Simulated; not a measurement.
# Se: which structure wins at one pressure, part 3 of 4

Which of bcc, hcp, sc, beta tin, A7 has the lowest enthalpy for Se at one common pressure? Methods of the runs shown: PAW.

DFT PBE; a cell built from a prototype (bcc type), not taken from measurement. Earlier steps stand in the parts before.

## Step 7: Sc relaxed under pressure, PAW

File input.yaml:

```yaml
crystal:
  lattice:
    - [2.7804596501, 0.0, 0.0]
    - [0.0, 2.7804596501, 0.0]
    - [0.0, 0.0, 2.7804596501]
  atoms:
    - { symbol: Se, position: [0.0, 0.0, 0.0] }
kpoints:
  mp_grid: { grid: [14, 14, 14] }
scf:
  occupations: { method: fermi_dirac, width: 0.1 }
hamiltonian:
  xc: pbe
  pseudopotentials: { kind: paw }
output:
  forces: true
  stress: true
  eigenvalues: true
relax:
  f_tol: 0.005
  max_steps: 40
  cell: { p_target: 1.6, stress_tol: 0.03 }
```

Run with:

```bash
$ dft run input.yaml --threads 1 --pin off --max-ram 3584MiB --backend cpu --events-out ev --progress --plain --runs-dir out
```

Standard output:

```text
Engine: dft
Pseudopotentials: kind: paw
Pseudopotential: Se, paw, valence charge 16, recommended cutoff 420 eV (normal)
Functional definition: PBE
  parameter kappa = 0.804
  parameter beta = 0.06672455060314922
  exchange = pbe_x(kappa = kappa, mu = beta*pi^2/3)
  correlation = pbe_c(beta = beta)
Crystal: 1 atoms, lattice volume = 21.496 Å³
Basis set: ecut = 420 eV, 437 PW (Γ), exchange–correlation on 40×40×40 points (8 copies of the dense FFT grid, shifted against one another)
Bands: 12, of which v1, the nominal top of the filled ones, is band 8 counted from 1 (7 counted from 0)
Symmetry: 48 space group operations
Space group: Pm-3m (ITA 221), of the structure as read, at distance tolerance 2.8e-5 Å
k-points: 120 of 2744
Non-local potential: Se, projectors of the file, l = 0: 2, l = 1: 2, l = 2: 3, l = 3: 1
PAW form: soft (Blöchl's): semilocal exchange-correlation on the pseudo side does not see the compensation charge
PAW one-centre angular grid: Se, 590 points (default); XC on 64 Gauss nodes
Initial density: superposition of atomic densities (neutral atoms: chi_scale 0, normalization atom), corrected by the library's trained network
Initial wavefunctions: pseudopotential atomic-orbital guess
Functional: x = pbe(κ = 0.804, μ = 0.2195149727645171), c = pbe(β = 0.06672455060314922)
SCF iter   1: F=—  HF=-5468.900903 eV  |F-HF|=—  |Δ(HF+E_count)|=         —  Δρ=1.35e-3  dr2=4.12e-4  ethr=1.77e-3  ⟨swp⟩=5.2  Hψ=8593  notcnv=0
preconditioner: auto → none  [metal: Δε(μ)=0.066 eV  Ē_g=14.969 eV  σ=0.100 eV  W_gap=0.16  n_scr=6 (ndim 8)  ℏωp=19.6 eV  f_vac=0.018  D(μ)=0.44/eV (n_scr^D=0)  sad-step TF]
SCF iter   2: F=—  HF=-5468.901001 eV  |F-HF|=—  |Δ(HF+E_count)|=   9.72e-5  Δρ=7.81e-4  dr2=1.33e-4  ethr=2.57e-6  ⟨swp⟩=2.4  Hψ=3176  notcnv=0
SCF iter   3: F=—  HF=-5468.901086 eV  |F-HF|=—  |Δ(HF+E_count)|=   8.54e-5  Δρ=2.41e-4  dr2=1.88e-5  ethr=8.29e-7  ⟨swp⟩=2.1  Hψ=2358  notcnv=0
SCF iter   4: F=—  HF=-5468.901065 eV  |F-HF|=—  |Δ(HF+E_count)|=   2.09e-5  Δρ=1.03e-4  dr2=3.46e-6  ethr=1.18e-7  ⟨swp⟩=2.0  Hψ=2315  notcnv=0
iter 5 did not close the SCF: its close was put off for the readings that it lacked (scf_convergence_deferred on its scf_iter line)
SCF iter   5: F=-5468.901064 eV  HF=-5468.901064 eV  |F-HF|=1.09e-7  |Δ(HF+E_count)|=   1.51e-6  Δρ=2.24e-5  dr2=8.76e-8  ethr=2.16e-8  ⟨swp⟩=2.0  Hψ=2381  notcnv=0
SCF iter   6: F=-5468.901064 eV  HF=-5468.901064 eV  |F-HF|=6.46e-10  |Δ(HF+E_count)|=   1.54e-7  Δρ=1.96e-6  dr2=9.06e-10  ethr=5.48e-10  ⟨swp⟩=2.8  Hψ=5589  notcnv=0
SCF 1 converged in 6 iterations: F = -5468.901064 eV  dr2 = 9.06e-10
relax step   1: F+E_penalty+E_count = -5468.90106384 eV  Δ(F+E_penalty+E_count) = +0.000e0 eV  max|allowed force component| = 0.000e0 eV/Å  Δτ_max = 0.0000 Å  P = +4.221 GPa  Ω = 21.496 Å³  (6 SCF iters, dr2 threshold 1.00e-7 eV, accepted)
Crystal: 1 atoms, lattice volume = 22.734 Å³
Basis set: ecut = 420 eV, 461 PW (Γ), exchange–correlation on 40×40×40 points (8 copies of the dense FFT grid, shifted against one another)
Initial density: handed on by an earlier stage of this run
Initial wavefunctions: those handed on with the density
iter 1 solved again at ethr=4.56e-6 eV; its pass at ethr=3.10e-3 eV (dr2=7.29e-4 eV) is discarded
SCF iter   1: F=—  HF=-5468.915792 eV  |F-HF|=—  |Δ(HF+E_count)|=         —  Δρ=1.53e-3  dr2=7.30e-4  ethr=4.56e-6  ⟨swp⟩=2.0  Hψ=11027  notcnv=0
preconditioner: auto → none  [metal: Δε(μ)=0.111 eV  Ē_g=14.630 eV  σ=0.100 eV  W_gap=0.27  n_scr=6 (ndim 8)  ℏωp=19.1 eV  f_vac=0.032  D(μ)=0.47/eV (n_scr^D=0)]
SCF iter   2: F=—  HF=-5468.915677 eV  |F-HF|=—  |Δ(HF+E_count)|=   1.15e-4  Δρ=6.14e-4  dr2=1.08e-4  ethr=4.56e-6  ⟨swp⟩=2.8  Hψ=2382  notcnv=0
SCF iter   3: F=—  HF=-5468.915690 eV  |F-HF|=—  |Δ(HF+E_count)|=   1.28e-5  Δρ=1.21e-4  dr2=4.09e-6  ethr=6.76e-7  ⟨swp⟩=2.0  Hψ=1808  notcnv=0
SCF iter   4: F=—  HF=-5468.915663 eV  |F-HF|=—  |Δ(HF+E_count)|=   2.71e-5  Δρ=3.22e-5  dr2=1.56e-7  ethr=2.56e-8  ⟨swp⟩=2.1  Hψ=2278  notcnv=0
SCF iter   5: F=-5468.915663 eV  HF=-5468.915663 eV  |F-HF|=9.98e-10  |Δ(HF+E_count)|=   1.43e-7  Δρ=2.15e-6  dr2=4.75e-10  ethr=6.25e-10  ⟨swp⟩=5.1  Hψ=6764  notcnv=0
SCF 2 converged in 5 iterations: F = -5468.915663 eV  dr2 = 4.75e-10
relax step   2: F+E_penalty+E_count = -5468.91566294 eV  Δ(F+E_penalty+E_count) = -1.460e-2 eV  max|allowed force component| = 0.000e0 eV/Å  Δτ_max = 0.0000 Å  P = -0.197 GPa  Ω = 22.734 Å³  energy of the carried Pulay correction = -8.596e-5 eV  (5 SCF iters, dr2 threshold 1.00e-7 eV, accepted)
Crystal: 1 atoms, lattice volume = 22.213 Å³
iter 1 solved again at ethr=7.21e-7 eV; its pass at ethr=3.10e-3 eV (dr2=1.15e-4 eV) is discarded
SCF iter   1: F=—  HF=-5468.913684 eV  |F-HF|=—  |Δ(HF+E_count)|=         —  Δρ=6.10e-4  dr2=1.12e-4  ethr=7.21e-7  ⟨swp⟩=2.9  Hψ=10687  notcnv=0
preconditioner: auto → none  [metal: Δε(μ)=0.111 eV  Ē_g=14.772 eV  σ=0.100 eV  W_gap=0.27  n_scr=6 (ndim 8)  ℏωp=19.3 eV  f_vac=0.022  D(μ)=0.46/eV (n_scr^D=0)]
SCF iter   2: F=—  HF=-5468.913664 eV  |F-HF|=—  |Δ(HF+E_count)|=   2.05e-5  Δρ=2.43e-4  dr2=1.62e-5  ethr=6.97e-7  ⟨swp⟩=2.8  Hψ=2363  notcnv=0
SCF iter   3: F=—  HF=-5468.913644 eV  |F-HF|=—  |Δ(HF+E_count)|=   1.98e-5  Δρ=4.78e-5  dr2=6.11e-7  ethr=1.01e-7  ⟨swp⟩=1.9  Hψ=1781  notcnv=0
SCF iter   4: F=-5468.913644 eV  HF=-5468.913644 eV  |F-HF|=1.61e-8  |Δ(HF+E_count)|=   1.96e-7  Δρ=1.26e-5  dr2=2.27e-8  ethr=6.25e-10  ⟨swp⟩=5.0  Hψ=6813  notcnv=0
SCF 3 converged in 4 iterations: F = -5468.913644 eV  dr2 = 2.27e-8
relax step   3: F+E_penalty+E_count = -5468.91364433 eV  Δ(F+E_penalty+E_count) = +2.019e-3 eV  max|allowed force component| = 0.000e0 eV/Å  Δτ_max = 0.0000 Å  P = +1.498 GPa  Ω = 22.213 Å³  energy of the carried Pulay correction = -5.081e-5 eV  (4 SCF iters, dr2 threshold 1.00e-7 eV, accepted)
Crystal: 1 atoms, lattice volume = 22.183 Å³
iter 1 solved again at ethr=3.10e-9 eV; its pass at ethr=3.10e-3 eV (dr2=4.96e-7 eV) is discarded
SCF iter   1: F=—  HF=-5468.913372 eV  |F-HF|=—  |Δ(HF+E_count)|=         —  Δρ=3.89e-5  dr2=4.72e-7  ethr=3.10e-9  ⟨swp⟩=2.9  Hψ=10320  notcnv=0
preconditioner: auto → none  [metal: Δε(μ)=0.110 eV  Ē_g=14.778 eV  σ=0.100 eV  W_gap=0.27  n_scr=6 (ndim 8)  ℏωp=19.3 eV  f_vac=0.022  D(μ)=0.46/eV (n_scr^D=0)]
SCF iter   2: F=—  HF=-5468.913351 eV  |F-HF|=—  |Δ(HF+E_count)|=   2.16e-5  Δρ=1.81e-5  dr2=8.84e-8  ethr=2.95e-9  ⟨swp⟩=2.0  Hψ=2192  notcnv=0
SCF iter   3: F=-5468.913351 eV  HF=-5468.913351 eV  |F-HF|=1.38e-10  |Δ(HF+E_count)|=   3.38e-8  Δρ=3.18e-6  dr2=2.58e-9  ethr=1.62e-10  ⟨swp⟩=4.2  Hψ=5061  notcnv=0
SCF 4 converged in 3 iterations: F = -5468.913351 eV  dr2 = 2.58e-9
relax step   4: F+E_penalty+E_count = -5468.91335088 eV  Δ(F+E_penalty+E_count) = +2.935e-4 eV  max|allowed force component| = 0.000e0 eV/Å  Δτ_max = 0.0000 Å  P = +1.604 GPa  Ω = 22.183 Å³  energy of the carried Pulay correction = -4.870e-5 eV  (3 SCF iters, dr2 threshold 2.60e-8 eV, accepted)
Initial wavefunctions: pseudopotential atomic-orbital guess (no wavefunctions were taken with the density)
iter 1 solved again at ethr=7.52e-8 eV; its pass at ethr=3.10e-3 eV (dr2=1.20e-5 eV) is discarded
SCF iter   1: F=—  HF=-5468.913061 eV  |F-HF|=—  |Δ(HF+E_count)|=         —  Δρ=3.44e-4  dr2=5.66e-7  ethr=7.52e-8  ⟨swp⟩=2.3  Hψ=12022  notcnv=0
SCF iter   2: F=—  HF=-5468.913308 eV  |F-HF|=—  |Δ(HF+E_count)|=   2.47e-4  Δρ=1.72e-4  dr2=1.37e-7  ethr=3.54e-9  ⟨swp⟩=1.9  Hψ=1665  notcnv=0
SCF iter   3: F=—  HF=-5468.913395 eV  |F-HF|=—  |Δ(HF+E_count)|=   8.71e-5  Δρ=9.33e-6  dr2=4.46e-10  ethr=8.54e-10  ⟨swp⟩=1.9  Hψ=1619  notcnv=0
SCF iter   4: F=—  HF=-5468.913395 eV  |F-HF|=—  |Δ(HF+E_count)|=   2.56e-7  Δρ=2.60e-7  dr2=1.23e-11  ethr=2.79e-12  ⟨swp⟩=2.1  Hψ=2374  notcnv=0
SCF iter   5: F=-5468.913395 eV  HF=-5468.913395 eV  |F-HF|=9.09e-12  |Δ(HF+E_count)|=  9.09e-13  Δρ=1.09e-7  dr2=1.30e-12  ethr=1.00e-12  ⟨swp⟩=4.8  Hψ=5285  notcnv=0
SCF 5 converged in 5 iterations: F = -5468.913395 eV  dr2 = 1.30e-12
relax step   5: F+E_penalty+E_count = -5468.91339491 eV  Δ(F+E_penalty+E_count) = -4.403e-5 eV  max|allowed force component| = 0.000e0 eV/Å  Δτ_max = 0.0000 Å  P = +1.601 GPa  Ω = 22.183 Å³  stress off target by 1.43e-3 GPa  SCF on the basis re-selected at this cell (its energy is not comparable with the rows above)  (5 SCF iters)
basis re-selected at this cell: Δ(F+E_penalty+E_count) = -4.403e-5 eV, ΔP = -0.003 GPa vs the last step (what re-selecting the basis moved, of the pressure what is left beyond the Pulay correction that the steps carried, after the strain that the cell walked since its last selection, with what the two solves' SCF thresholds leave and, on support functions, any second-order correction that the steps lacked; it is no measure of the basis error at this ecutwfc). This SCF's stress stands 1.43e-3 GPa from its target on what of the cell is left free (relax.cell.stress_tol is 3.00e-2 GPa) and its largest allowed force component is 0.00e0 eV/Å (relax.f_tol is 5.00e-3 eV/Å): within both
SCF converged after 5 iterations
Free energy (F): -5468.913395 eV
Harris-Foulkes:  -5468.913395 eV  (|F-HF|=9.09e-12)
Internal energy: -5468.898317 eV  (E = F + TS)
E sigma→0 (E₀):  -5468.905856 eV
Entropy (-TS):   -0.015078 eV (-15.078 meV/atom)
Fermi energy:    10.107153 eV
--- Per-component energies (eV) ---
  E_band       = -364.388606
  E_kinetic    = 116.791890
  E_local      = -2222.507657  (includes V_loc(G=0)·N_el)
  E_nonlocal   = -594.012836
  E_hartree    = 1107.905505
  E_xc         = -103.639182
  E_vxc        = -97.431447  (∫ρ·V_xc dr)
  E_paw        = -1912.230840  (= ΣΔE_a)
  E_vpaw       = 216.961027  (= ΣTr[D̂ρ^β])
  E_aug_tail   = -0.000565  (compensation charges beyond the density's cutoff)
  E_ewald      = -1861.204633
  E_smearing   = -0.015078  (= −TS)
  E_closure    = 0.000000  (closes the sum)
  Σ components = -5468.913395   (vs F -5468.913395, Δ=0.00e0)
--- Forces (eV/Å), atoms counted from 1 ---
  atom   1  Se     0.00000000     0.00000000     0.00000000
  max |Σ_I F_I| component: 6.16e-33 eV/Å
--- Stress (GPa, compression-positive) ---
        1.601432       0.000000       0.000000
        0.000000       1.601432      -0.000000
        0.000000      -0.000000       1.601432
  P = ⅓ Tr σ = 1.6014 GPa (16.014 kbar)
--- Band table (eV; the first three rows and the last of 120) ---
  k-point 0: bands = ["-38.4928", "-38.4928", "-38.4680", "-38.4680", "-38.4680", "-6.1036", "11.5198", "11.5198", "11.5198", "17.8773", "17.8773", "18.0667"]
  k-point 1: bands = ["-38.4927", "-38.4915", "-38.4683", "-38.4683", "-38.4680", "-6.0295", "10.7102", "11.5784", "11.5784", "17.9524", "18.0883", "18.9125"]
  k-point 2: bands = ["-38.4926", "-38.4879", "-38.4692", "-38.4692", "-38.4679", "-5.8113", "9.0517", "11.7483", "11.7483", "18.1739", "18.3583", "21.0121"]
  k-point 119: bands = ["-38.4812", "-38.4812", "-38.4812", "-38.4527", "-38.4527", "0.3204", "6.7076", "6.7076", "6.7076", "15.9093", "15.9093", "15.9093"]
--- Relaxed structure (4 steps of the walk, 4 accepted, 1 SCFs on fresh bases) ---
  F+E_penalty+E_count = -5468.91339491 eV   max|allowed force component| = 0.000e0 eV/Å   (the final SCF, on the basis selected at the relaxed cell)
  cell:  # Å, volume = 22.1829 Å³
    - [2.8097812935991393, 2.3111159332646827e-33, 5.135813185032629e-34]
    - [2.3111159332646827e-33, 2.8097812935991393, 0.0]
    - [5.135813185032629e-34, 0.0, 2.8097812935991393]
  atoms:
    - { symbol: Se, position: [0.0, 0.0, 0.0] }
```

Run time: 5.5 s. Hardware: 1 thread of Intel Xeon 6975P-C (Granite Rapids), shared host; peak memory 0.38 GiB.

Step by step:

| step | energy from step 1 (eV/cell) | largest force component (eV/Å) | pressure (GPa) | volume (Å³) |
| --- | --- | --- | --- | --- |
| 1 | 0.0000 | 0.0000 | 4.22 | 21.50 |
| 2 | -0.0146 | 0.0000 | -0.20 | 22.73 |
| 3 | -0.0126 | 0.0000 | 1.50 | 22.21 |
| 4 | -0.0123 | 0.0000 | 1.60 | 22.18 |
| 5 | -0.0123 | 0.0000 | 1.60 | 22.18 |

Step 1 is the start. Step 5 repeats the geometry before on a plane-wave basis chosen anew for that cell, so the energy can jump there without any move; the table keeps such jumps.

| input's cell | before | after | change |
| --- | --- | --- | --- |
| a (Å) | 2.780 | 2.810 | +1.1 % |
| b (Å) | 2.780 | 2.810 | +1.1 % |
| c (Å) | 2.780 | 2.810 | +1.1 % |
| volume (Å³/atom) | 21.50 | 22.18 | +3.2 % |

In short: pressure 1.60 GPa; no gap.

## Step 8: Beta tin relaxed under pressure, PAW

File input.yaml:

```yaml
crystal:
  lattice:
    - [-2.653078832, 2.653078832, 1.4591933576]
    - [2.653078832, -2.653078832, 1.4591933576]
    - [2.653078832, 2.653078832, -1.4591933576]
  atoms:
    - { symbol: Se, position: [-0.375, -0.125, -0.25] }
    - { symbol: Se, position: [0.375, 0.125, 0.25] }
kpoints:
  mp_grid: { grid: [15, 15, 15] }
scf:
  occupations: { method: fermi_dirac, width: 0.1 }
hamiltonian:
  xc: pbe
  pseudopotentials: { kind: paw }
output:
  forces: true
  stress: true
  eigenvalues: true
relax:
  f_tol: 0.005
  max_steps: 40
  cell: { p_target: 1.6, stress_tol: 0.03 }
```

Run with:

```bash
$ dft run input.yaml --threads 1 --pin off --max-ram 3584MiB --backend cpu --events-out ev --progress --plain --runs-dir out
```

Standard output, cut to the lines that bear on the results:

```text
[...]
[... 3 set-up lines as earlier in the session ...]
[...]
Crystal: 2 atoms, lattice volume = 41.084 Å³
Basis set: ecut = 420 eV, 789 PW (Γ), exchange–correlation on 54×54×54 points (8 copies of the dense FFT grid, shifted against one another)
Bands: 20, of which v1, the nominal top of the filled ones, is band 16 counted from 1 (15 counted from 0)
[...]
relax step   5: F+E_penalty+E_count = -10937.37367195 eV  Δ(F+E_penalty+E_count) = -1.370e-2 eV  max|allowed force component| = 6.939e-18 eV/Å  Δτ_max = 0.0000 Å  P = +3.010 GPa  Ω = 43.246 Å³  energy of the carried Pulay correction = -1.793e-4 eV  (6 SCF iters, dr2 threshold 2.00e-7 eV, accepted)
[...]
SCF iter   6: F=-10937.390907 eV  HF=-10937.390907 eV  |F-HF|=1.19e-8  |Δ(HF+E_count)|=   2.24e-7  Δρ=6.60e-6  dr2=1.22e-8  ethr=6.25e-10  ⟨swp⟩=7.1  Hψ=28942  notcnv=0
```

(Continued in part 4 of 4.)
